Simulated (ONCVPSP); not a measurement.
**Pseudopotential generation for iridium: ONCV, revPBE**

Do these settings give a usable potential? It is generated, then checked for transferability, scattering, ghosts and hardness.

Program: ONCVPSP 4.0.1. Reference atom: revPBE, scalar-relativistic, spherical and spin-unpolarised. All values are calculated.

## Step 1: Starting point

Typed settings, in words:

| Item | Value |
| --- | --- |
| element | iridium (Ir, Z = 77) |
| type | optimised norm-conserving Vanderbilt (ONCV) |
| frozen core | [Kr] 4d10 4f14 |
| valence charge | 17 |
| reference configuration | 5s2 5p6 5d7 6s2 |
| partial waves | 5s+6s: rc 1.85 bohr, ncon 4, nbas 7, qcut 5.2 1/bohr, 2 projectors; 5p: rc 1.65 bohr, ncon 3, nbas 7, qcut 7.6 1/bohr, 3 projectors, debl 2.6 Ha; 5d: rc 1.65 bohr, ncon 4, nbas 9, qcut 6.4 1/bohr, 2 projectors, debl 1.7 Ha; f scattering state at 0.44 Ha: rc 1.45 bohr, ncon 3, nbas 7, qcut 8.6 1/bohr, 2 projectors, debl 1.6 Ha |
| local potential | polynomial inside 1.25 bohr (lpopt 3, dvloc0 1 Ha) |
| core correction | not asked for |

The outer shells as boxes (Hund's rule for the drawing; the calculation is spin-unpolarised):

```
[Kr] core
4d [↑↓][↑↓][↑↓][↑↓][↑↓]
4f [↑↓][↑↓][↑↓][↑↓][↑↓][↑↓][↑↓]
5s [↑↓]
5p [↑↓][↑↓][↑↓]
5d [↑↓][↑↓][↑ ][↑ ][↑ ]
6s [↑↓]
```

The nodes and maxima of the atom's own shells, from an earlier all-electron run, set the scale for the radii.

All-electron outer shells of the reference configuration (revPBE, scalar-relativistic, ld1.x):

| shell | level (eV) | outermost node (bohr) | outermost maximum (bohr) |
| --- | --- | --- | --- |
| 5s | -97.91 | 0.50 | 0.89 |
| 4f | -62.12 | – | 0.39 |
| 5p | -54.64 | 0.54 | 1.01 |
| 5d | -7.09 | 0.59 | 1.29 |
| 6s | -6.25 | 1.17 | 2.38 |
| 6p | -1.18 | 1.39 | 3.51 |

## Step 2: The generation run

Ir.dat reads:

```
# ATOM AND REFERENCE CONFIGURATION
# atsym  z   nc   nv     iexc    psfile
  Ir 77.00   10    4  -102130      upf
#
#   n    l    f
    1    0    2.00
    2    0    2.00
    2    1    6.00
    3    0    2.00
    3    1    6.00
    3    2   10.00
    4    0    2.00
    4    1    6.00
    4    2   10.00
    4    3   14.00
    5    0    2.00
    5    1    6.00
    5    2    7.00
    6    0    2.00
#
# PSEUDOPOTENTIAL AND OPTIMIZATION
# lmax
    3
#
#   l,   rc,      ep,       ncon, nbas, qcut
    0    1.85    0.00    4    7    5.20
    1    1.65    0.00    3    7    7.60
    2    1.65    0.00    4    9    6.40
    3    1.45    0.44    3    7    8.60
#
# LOCAL POTENTIAL
# lloc, lpopt,  rc(5),   dvloc0
    4    3    1.25    1.00
#
# VANDERBILT-KLEINMAN-BYLANDER PROJECTORs
# l, nproj, debl
    0    2    0.50
    1    3    2.60
    2    2    1.70
    3    2    1.60
#
# MODEL CORE CHARGE
# icmod, fcfact, rcfact
    0    0.00    0.00
#
# LOG DERIVATIVE ANALYSIS
# epsh1, epsh2, depsh
   -5.00    5.00    0.04
#
# OUTPUT GRID
# rlmax, drl
    6.00    0.01
#
# TEST CONFIGURATIONS
# ncnf
    4
# nvcnf
#   n    l    f
    4
    5    0    2.00
    5    1    6.00
    5    2    7.00
    6    0    1.00
#
    4
    5    0    2.00
    5    1    6.00
    5    2    7.00
    6    0    0.00
#
    4
    5    0    2.00
    5    1    6.00
    5    2    6.00
    6    0    0.00
#
    4
    5    0    2.00
    5    1    6.00
    5    2    7.50
    6    0    1.50
#
```

Launch:

```sh
$ oncvpsp.x < Ir.dat > Ir.out
```

What the program wrote to Ir.out (without the consistency checks and plot data):

```text
ONCVPSP  (Optimized Norm-Conservinng Vanderbilt PSeudopotential)
scalar-relativistic version 4.0.1

#   n    l    f        energy (Ha)
    1    0    2.00    -2.7981136E+03
    2    0    2.00    -4.8947907E+02
    2    1    6.00    -4.2515002E+02
    3    0    2.00    -1.1448595E+02
    3    1    6.00    -9.5679912E+01
    3    2   10.00    -7.5007109E+01
    4    0    2.00    -2.4424426E+01
    4    1    6.00    -1.8258381E+01
    4    2   10.00    -1.0691966E+01
    4    3   14.00    -2.2827764E+00
    5    0    2.00    -3.5981623E+00
    5    1    6.00    -2.0079429E+00
    5    2    7.00    -2.6071471E-01
    6    0    2.00    -2.2983368E-01

Reference configufation results
  iterations    27
  all-electron total energy (Ha)   -1.78279218D+04

Begin loop to  construct optimized pseudo wave functions
and semi-local pseudopoentials for all angular momenta

Calculating optimized projector #   1

 for l=   0

    Fraction of norm inside rc  0.987349
    Optimizing pswf for qcut=   5.19 a_B^-1,  ecut=  13.49 Ha
    Residual kinetic energy error=  8.76D-05 Ha

    Energy error per electron        Cutoff
         Ha          eV             Ha
         0.01000     0.27211        6.04
         0.00100     0.02721        7.66
         0.00010     0.00272       13.29
         0.00001     0.00027       36.19

Calculating optimized projector #   2

 for l=   0

    Fraction of norm inside rc  0.133103
    Optimizing pswf for qcut=   5.19 a_B^-1,  ecut=  13.49 Ha
    Residual kinetic energy error=  4.92D-04 Ha

    Energy error per electron        Cutoff
         Ha          eV             Ha
         0.01000     0.27211        5.10
         0.00100     0.02721       11.08
         0.00010     0.00272       36.42
         0.00001     0.00027       50.09

   Wellstate for l =  1  n =  7
     eigenvalue =   0.5921
     asymptotic potential =   1.0921
     half-point radius =  5.9868

   Wellstate for l =  1  n =  8
     eigenvalue =   3.1921
     asymptotic potential =   3.6921
     half-point radius =  3.7392

Calculating optimized projector #   1

 for l=   1

    Fraction of norm inside rc  0.901888
    Optimizing pswf for qcut=   7.59 a_B^-1,  ecut=  28.82 Ha
    Residual kinetic energy error=  2.76D-06 Ha

    Energy error per electron        Cutoff
         Ha          eV             Ha
         0.01000     0.27211       10.50
         0.00100     0.02721       13.10
         0.00010     0.00272       21.37
         0.00001     0.00027       26.00

Calculating optimized projector #   2

 for l=   1

    Fraction of norm inside rc  0.037963
    Optimizing pswf for qcut=   7.59 a_B^-1,  ecut=  28.82 Ha
    Residual kinetic energy error=  2.68D-06 Ha

    Energy error per electron        Cutoff
         Ha          eV             Ha
         0.01000     0.27211        8.32
         0.00100     0.02721       11.30
         0.00010     0.00272       20.32
         0.00001     0.00027       26.01

Calculating optimized projector #   3

 for l=   1

    Fraction of norm inside rc  0.080287
    Optimizing pswf for qcut=   7.59 a_B^-1,  ecut=  28.82 Ha
    Residual kinetic energy error=  3.31D-05 Ha

    Energy error per electron        Cutoff
         Ha          eV             Ha
         0.01000     0.27211       10.32
         0.00100     0.02721       18.94
         0.00010     0.00272       26.32
         0.00001     0.00027       37.71

   Wellstate for l =  2  n =  6
     eigenvalue =   1.4393
     asymptotic potential =   1.9393
     half-point radius =  2.8363

Calculating optimized projector #   1

 for l=   2

    Fraction of norm inside rc  0.549780
    Optimizing pswf for qcut=   6.40 a_B^-1,  ecut=  20.49 Ha
    Residual kinetic energy error=  1.05D-04 Ha

    Energy error per electron        Cutoff
         Ha          eV             Ha
         0.01000     0.27211       13.51
         0.00100     0.02721       17.31
         0.00010     0.00272       20.68
         0.00001     0.00027       56.01

Calculating optimized projector #   2

 for l=   2

    Fraction of norm inside rc  0.187831
    Optimizing pswf for qcut=   6.40 a_B^-1,  ecut=  20.49 Ha
    Residual kinetic energy error=  2.17D-04 Ha

    Energy error per electron        Cutoff
         Ha          eV             Ha
         0.01000     0.27211       14.42
         0.00100     0.02721       18.40
         0.00010     0.00272       22.20
         0.00001     0.00027       40.45

   Wellstate for l =  3  n =  5
     eigenvalue =   0.4400
     asymptotic potential =   0.9400
     half-point radius =  6.9906

   Wellstate for l =  3  n =  6
     eigenvalue =   2.0400
     asymptotic potential =   2.5400
     half-point radius =  3.6526

Calculating optimized projector #   1

 for l=   3

    Fraction of norm inside rc  0.004475
    Optimizing pswf for qcut=   8.60 a_B^-1,  ecut=  36.99 Ha
    Residual kinetic energy error=  7.75D-06 Ha

    Energy error per electron        Cutoff
         Ha          eV             Ha
         0.01000     0.27211        3.98
         0.00100     0.02721       17.30
         0.00010     0.00272       28.39
         0.00001     0.00027       35.90

Calculating optimized projector #   2

 for l=   3

    Fraction of norm inside rc  0.125374
    Optimizing pswf for qcut=   8.60 a_B^-1,  ecut=  36.99 Ha
    Residual kinetic energy error=  1.25D-02 Ha

    Energy error per electron        Cutoff
         Ha          eV             Ha
         0.01000     0.27211       38.74
         0.00100     0.02721      131.02
         0.00010     0.00272      224.79

Construct Vanderbilt / Kleinmman-Bylander projectors

B matrix Hermiticity error, ll=   0
   1   2    5.4443E-04

  Orthonormal projector coefficients  6.2083E+00  1.6339E+00

B matrix Hermiticity error, ll=   1
   1   2   -2.8681E-04
   1   3    7.1380E-04
   2   3    1.1659E-04

  Orthonormal projector coefficients  7.7598E+00  2.2591E+00  4.1965E-01

B matrix Hermiticity error, ll=   2
   1   2    2.6647E-04

  Orthonormal projector coefficients  2.7077E+00  5.1717E-01

B matrix Hermiticity error, ll=   3
   1   2    2.2205E-05

  Orthonormal projector coefficients -2.1924E+01  1.3775E+00

Pseudoatom total energy -105.883751

Diagnostic tests using Vanderbilt-Kleinman-Bylander pseudopotentials
  1 or more projectors used as specified by nproj input data

   l    rcore       rmatch      e in        delta e   norm test  slope test

   0   1.8545510   1.9108592  -3.5981623   0.0000034   1.0002649   1.0002376
   0   1.8545510   1.9108592  -0.2298337   0.0000017   1.0000347   1.0000263

   1   1.6553017   1.7055602  -2.0079429   0.0000136   1.0002120   1.0002238
   1   1.6553017   1.7055602   0.5920571   0.0000618   1.0003778   1.0003778
   1   1.6553017   1.7055602   3.1920571   0.0001557   1.0003879   1.0003879

   2   1.6553017   1.7055602  -0.2607147   0.0000020   1.0000942   1.0001126
   2   1.6553017   1.7055602   1.4392853   0.0000124   1.0003400   1.0003400

   3   1.4511810   1.4952420   0.4400000  -0.0004912   1.0026533   1.0026533
run_diag: lschvkbbe ERROR   2   4   3  60  2.03999998E+00  1.78599999E+00
   3   1.4511810   1.4952420   2.0400000  -0.2540000   0.2949787   0.1216628

 Testing for bound ghosts
   n   l    E NL Schr. Eq   E Basis Diag.   E Cutoff

   1   0       -3.598159       -3.598159     55.77
   2   0       -0.229832       -0.210707     55.77

   2   1       -2.007929       -2.007940    111.00

   3   2       -0.260713       -0.256604    161.62

       3                       -0.197835    138.66  WARNING - GHOST(-)

 Testing for highly-localized positive-energy ghosts
       l    <radius>/rc     E Basis Diag.   E Cutoff

Test configuration 0

   n   l     f        eae           eps        diff
   1   0  2.0000-2798.11361452
   2   0  2.0000 -489.47906600
   2   1  6.0000 -425.15001806
   3   0  2.0000 -114.48594599
   3   1  6.0000  -95.67991170
   3   2 10.0000  -75.00710860
   4   0  2.0000  -24.42442613
   4   1  6.0000  -18.25838145
   4   2 10.0000  -10.69196583
   4   3 14.0000   -2.28277640
   5   0  2.0000   -3.59816235   -3.59815899    3.36D-06
   5   1  6.0000   -2.00794289   -2.00792927    1.36D-05
   5   2  7.0000   -0.26071471   -0.26071266    2.04D-06
   6   0  2.0000   -0.22983368   -0.22983194    1.74D-06

    Total energies and differences
      AE_ref= -1.78279218D+04  AE_tst= -1.78279218D+04  dif=  0.00D+00
      PS_ref= -1.05883751D+02  PS_tst= -1.05883751D+02  dif= -2.84D-14
      PSP excitation error=  2.84D-14

Test configuration 1

   n   l     f        eae           eps        diff
   1   0  2.0000-2798.41948554
   2   0  2.0000 -489.78255260
   2   1  6.0000 -425.45355923
   3   0  2.0000 -114.78986204
   3   1  6.0000  -95.98383273
   3   2 10.0000  -75.31084196
   4   0  2.0000  -24.72861854
   4   1  6.0000  -18.56253776
   4   2 10.0000  -10.99600449
   4   3 14.0000   -2.58683000
   5   0  2.0000   -3.90315144   -3.90504482   -1.89D-03
   5   1  6.0000   -2.31422202   -2.31469818   -4.76D-04
   5   2  7.0000   -0.56067496   -0.56054156    1.33D-04
   6   0  1.0000   -0.49434903   -0.49450888   -1.60D-04

    Total energies and differences
      AE_ref= -1.78279218D+04  AE_tst= -1.78275622D+04  dif=  3.60D-01
      PS_ref= -1.05883751D+02  PS_tst= -1.05523943D+02  dif=  3.60D-01
      PSP excitation error= -2.03D-04

Test configuration 2

   n   l     f        eae           eps        diff
   1   0  2.0000-2798.76590136
   2   0  2.0000 -490.12576093
   2   1  6.0000 -425.79685015
   3   0  2.0000 -115.13333489
   3   1  6.0000  -96.32731221
   3   2 10.0000  -75.65411589
   4   0  2.0000  -25.07229019
   4   1  6.0000  -18.90614828
   4   2 10.0000  -11.33944114
   4   3 14.0000   -2.93016813
   5   0  2.0000   -4.24673783   -4.25147590   -4.74D-03
   5   1  6.0000   -2.65836045   -2.65968402   -1.32D-03
   5   2  7.0000   -0.89384476   -0.89359406    2.51D-04

    Total energies and differences
      AE_ref= -1.78279218D+04  AE_tst= -1.78269253D+04  dif=  9.97D-01
      PS_ref= -1.05883751D+02  PS_tst= -1.04886520D+02  dif=  9.97D-01
      PSP excitation error= -7.14D-04

Test configuration 3

   n   l     f        eae           eps        diff
   1   0  2.0000-2799.28798355
   2   0  2.0000 -490.64969592
   2   1  6.0000 -426.32079935
   3   0  2.0000 -115.65479638
   3   1  6.0000  -96.84876961
   3   2 10.0000  -76.17604027
   4   0  2.0000  -25.59242271
   4   1  6.0000  -19.42622925
   4   2 10.0000  -11.85950827
   4   3 14.0000   -3.44936358
   5   0  2.0000   -4.75778416   -4.76316802   -5.38D-03
   5   1  6.0000   -3.15948785   -3.16138168   -1.89D-03
   5   2  6.0000   -1.35241467   -1.35240099    1.37D-05

    Total energies and differences
      AE_ref= -1.78279218D+04  AE_tst= -1.78258061D+04  dif=  2.12D+00
      PS_ref= -1.05883751D+02  PS_tst= -1.03767214D+02  dif=  2.12D+00
      PSP excitation error= -7.68D-04

Test configuration 4

   n   l     f        eae           eps        diff
   1   0  2.0000-2798.06431176
   2   0  2.0000 -489.42758542
   2   1  6.0000 -425.09859081
   3   0  2.0000 -114.43504732
   3   1  6.0000  -95.62901820
   3   2 10.0000  -74.95601247
   4   0  2.0000  -24.37382220
   4   1  6.0000  -18.20774521
   4   2 10.0000  -10.64122392
   4   3 14.0000   -2.23214922
   5   0  2.0000   -3.54940108   -3.55081099   -1.41D-03
   5   1  6.0000   -1.96239114   -1.96267461   -2.83D-04
   5   2  7.5000   -0.22771782   -0.22758176    1.36D-04
   6   0  1.5000   -0.21480869   -0.21493050   -1.22D-04

    Total energies and differences
      AE_ref= -1.78279218D+04  AE_tst= -1.78279328D+04  dif= -1.10D-02
      PS_ref= -1.05883751D+02  PS_tst= -1.05894580D+02  dif= -1.08D-02
      PSP excitation error= -1.39D-04
```

It took 5.4 s on 1 thread, shared host.

Partial waves on a coarse radial grid (AE all-electron, PS pseudo):

| r (bohr) | 5d AE | 5d PS | 5s AE | 5s PS |
| --- | --- | --- | --- | --- |
| 0.093 | 0.2487 | 0.0017 | 0.1363 | 0.1946 |
| 0.185 | 0.0613 | 0.0128 | 0.2557 | 0.3799 |
| 0.278 | -0.2798 | 0.0412 | -0.5031 | 0.5528 |
| 0.370 | -0.3879 | 0.0906 | -0.6289 | 0.7035 |
| 0.463 | -0.2833 | 0.1631 | -0.2126 | 0.8300 |
| 0.555 | -0.0785 | 0.2542 | 0.3312 | 0.9257 |
| 0.648 | 0.1496 | 0.3595 | 0.7819 | 0.9908 |
| 0.740 | 0.3544 | 0.4679 | 1.0630 | 1.0236 |
| 0.833 | 0.5232 | 0.5729 | 1.1922 | 1.0265 |
| 0.925 | 0.6493 | 0.6646 | 1.2057 | 1.0026 |
| 1.018 | 0.7382 | 0.7394 | 1.1431 | 0.9553 |
| 1.110 | 0.7937 | 0.7921 | 1.0387 | 0.8903 |
| 1.203 | 0.8233 | 0.8229 | 0.9140 | 0.8110 |
| 1.295 | 0.8323 | 0.8330 | 0.7874 | 0.7240 |
| 1.388 | 0.8261 | 0.8266 | 0.6657 | 0.6319 |
| 1.480 | 0.8090 | 0.8092 | 0.5564 | 0.5413 |
| 1.573 | 0.7840 | 0.7839 | 0.4593 | 0.4542 |
| 1.665 | 0.7541 | 0.7541 | 0.3768 | 0.3756 |
| 1.758 | 0.7207 | 0.7207 | 0.3064 | 0.3062 |
| 1.850 | 0.6859 | 0.6859 | 0.2484 | 0.2483 |
| 1.943 | 0.6501 | 0.6500 | 0.1999 | 0.1999 |
| 2.035 | 0.6147 | 0.6146 | 0.1608 | 0.1607 |
| 2.128 | 0.5795 | 0.5794 | 0.1285 | 0.1285 |
| 2.220 | 0.5457 | 0.5456 | 0.1028 | 0.1027 |
| 2.313 | 0.5127 | 0.5126 | 0.0818 | 0.0818 |
| 2.405 | 0.4814 | 0.4814 | 0.0651 | 0.0651 |

## Step 3: The configuration tests of the same run

Energies count from the reference configuration 5s2 5p6 5d7 6s2; the error is all-electron less pseudo.

| valence configuration | charge | ΔE all-electron (eV) | error AE − PS (meV) |
| --- | --- | --- | --- |
| 5s2 5p6 5d7 6s1 | +1 | 9.785 | -5.5 |
| 5s2 5p6 5d7 6s0 | +2 | 27.117 | -19 |
| 5s2 5p6 5d6 6s0 | +3 | 57.573 | -21 |
| 5s2 5p6 5d7.5 6s1.5 | 0 | -0.298 | -3.8 |

## Step 4: Does it scatter like the atom?

Taken from the files of the generation run. The phase is arctan(r·R′/R) of the radial function R, unwrapped, with energies in Ha. A pole is an energy at which the radial function vanishes at the test radius. The pseudo phase is shifted by a multiple of π to meet the all-electron one at the reference energy. Levels narrower than the energy grid can be missing from the poles. n/a: a narrow level or a reset projector energy made the automatic matching unsafe. The last column is the largest difference on the grid between −0.5 and +0.5 Ha.

```tsv
channel	radius (bohr)	reference (Ha)	poles AE	poles PS	window around the reference with phases within 0.05 rad (Ha)	largest difference near zero (rad)
s	1.88	-0.23	-3.47, 3.94	-3.47, 3.65	below 4.5	0.001
p	1.68	-2.01	-1.34	-1.34	the whole range	0.000
d	1.68	-0.26	1.33	1.33	the whole range	0.000
f	1.47	0.44	-2.21	none	n/a	n/a
```

Phases (rad) along the scan:

| E (Ha) | f AE | f PS | p AE | p PS |
| --- | --- | --- | --- | --- |
| -4.96 | 1.312 | 1.336 | 1.259 | 1.259 |
| -4.48 | 1.295 | 1.324 | 1.214 | 1.214 |
| -4.00 | 1.273 | 1.311 | 1.144 | 1.144 |
| -3.52 | 1.242 | 1.295 | 1.012 | 1.012 |
| -3.04 | 1.187 | 1.276 | 0.672 | 0.672 |
| -2.56 | 0.949 | 1.253 | -0.417 | -0.417 |
| -2.08 | -1.728 | 1.225 | -1.242 | -1.242 |
| -1.60 | -1.882 | 1.188 | -1.497 | -1.497 |
| -1.12 | -1.957 | 1.140 | -1.617 | -1.617 |
| -0.64 | -2.033 | 1.068 | -1.700 | -1.700 |
| -0.16 | -2.132 | -2.092 | -1.772 | -1.772 |
| 0.32 | -2.277 | -2.277 | -1.851 | -1.851 |
| 0.80 | -2.511 | -2.512 | -1.952 | -1.952 |
| 1.28 | -2.901 | -2.901 | -2.108 | -2.108 |
| 1.76 | -3.430 | -3.432 | -2.391 | -2.391 |
| 2.24 | -3.886 | -3.888 | -2.946 | -2.946 |
| 2.72 | -4.171 | -4.169 | -3.651 | -3.651 |
| 3.20 | -4.342 | -4.337 | -4.082 | -4.082 |
| 3.68 | -4.452 | -4.443 | -4.298 | -4.298 |
| 4.16 | -4.529 | -4.516 | -4.419 | -4.419 |
| 4.64 | -4.587 | -4.569 | -4.496 | -4.496 |

## Step 5: Convergence and ghost test

Read off the output, the cutoffs (Ha) at which the residual kinetic energy of the hardest occupied pseudo-wave falls to 1 and 0.1 mHa per electron: 17 Ha and 36 Ha.

The program's own ghost test: GHOST(-) flagged for f at -5.4 eV; no localised positive-energy state flagged.

Cutoff (Ha) at which the first wave of each channel reaches a given error (Ha per electron):

| error | s | p | d | f |
| --- | --- | --- | --- | --- |
| 1.0e-02 | 6.0 | 10.5 | 13.5 | 4.0 |
| 3.2e-03 | 6.8 | 11.8 | 15.6 | 8.9 |
| 1.0e-03 | 7.7 | 13.1 | 17.3 | 17.3 |
| 3.2e-04 | 9.1 | 14.8 | 19.0 | 23.8 |
| 1.0e-04 | 13.3 | 21.4 | 20.7 | 28.4 |
| 3.2e-05 | 30.3 | 23.9 | 29.2 | 32.2 |
| 1.0e-05 | 36.2 | 26.0 | 56.0 | 35.9 |

## Step 6: What came out

```
                                                quantity                         value
  cutoffs for 1 and 0.1 mHa per electron, occupied waves               17 Ha and 36 Ha
                                            bound ghosts                 f at -5.38 eV
                                          GHOST(+) flags            none at low energy
                            largest test error (AE − PS)  -21 meV, for 5s2 5p6 5d6 6s0
largest phase difference near zero energy, channels read                     0.001 rad
```

In words: It has a bound ghost (f), a state that the atom doesn't have, and that rules the file out. By total energies transferability is good: the largest error is 21 meV on 57.6 eV, for 5s2 5p6 5d6 6s0. Atomic tests can pass in spite of a ghost, since they solve only for the levels asked. By its cutoff, 17 Ha for the looser tolerance, it is soft on the atom at that tolerance. At the looser tolerance the 5d wave is the slowest; 5p needs 13 Ha. Near zero energy the phases of the channels with partial waves that could be evaluated agree within 0.001 rad. All of this concerns the isolated atom, not yet a solid.
